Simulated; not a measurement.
# Ga2AsP: the cost of one run

Method: DFT PBE, scalar-relativistic, plane waves, PAW.

**1. The starting structure**

It takes space group P-4m2 (No. 115, tetragonal). Conventional cell: a = 3.855 Å, b = 3.855 Å, c = 5.451 Å, α = 90.00°, β = 90.00°, γ = 90.00°. Around Ga (site symmetry 2mm) lie 2 As at 2.36 Å and 2 P at 2.36 Å. P (site symmetry -4m2) has 4 Ga at 2.36 Å as nearest neighbours. Around As (site symmetry -4m2) lie 4 Ga at 2.36 Å.

As a file:

```cif
data_structure
_symmetry_space_group_name_H-M 'P 1'
_symmetry_Int_Tables_number 1
_cell_length_a 3.8547
_cell_length_b 3.8547
_cell_length_c 5.4514
_cell_angle_alpha 90.000
_cell_angle_beta 90.000
_cell_angle_gamma 90.000
_cell_volume 81.00
loop_
_atom_site_label
_atom_site_type_symbol
_atom_site_fract_x
_atom_site_fract_y
_atom_site_fract_z
_atom_site_occupancy
Ga1 Ga 0.50000 0.00000 0.75000 1
Ga2 Ga 0.00000 0.50000 0.25000 1
P1 P 0.00000 0.00000 0.50000 1
As1 As 0.50000 0.50000 0.00000 1
```

The start is an ordering of an alloy on its end members' structure types: elements ordered on the sites of the GaP type, As/P on P (P-4m2, No. 115).

**2. A first look at the guess**

The input, input.yaml:

```yaml
crystal:
  lattice:
    - [3.85472602, 0.0, 0.0]
    - [0.0, 3.85472602, 0.0]
    - [0.0, 0.0, 5.45140582]
  atoms:
    - { symbol: Ga, position: [0.5, 0.0, 0.75] }
    - { symbol: Ga, position: [0.0, 0.5, 0.25] }
    - { symbol: P, position: [0.0, 0.0, 0.5] }
    - { symbol: As, position: [0.5, 0.5, 0.0] }
basis:
  ecutwfc: 420
kpoints:
  mp_grid: { grid: [4, 4, 4] }
hamiltonian:
  xc: pbe
scf:
  occupations: { method: gaussian, width: 0.1 }
  lower_state_search: "off"
output:
  forces: true
  stress: true
  eigenvalues: true
```

Launch:

```
dft run input.yaml --threads 1 --pin off --max-ram 2560MiB --backend cpu --events-out ev --progress --plain --runs-dir out
```

**Question.** How long does this run take on 1 thread of AMD EPYC 7R43 (Zen 3), shared host, and how much memory does it need?

About 4.3 s, with a peak of 0.38 GiB.
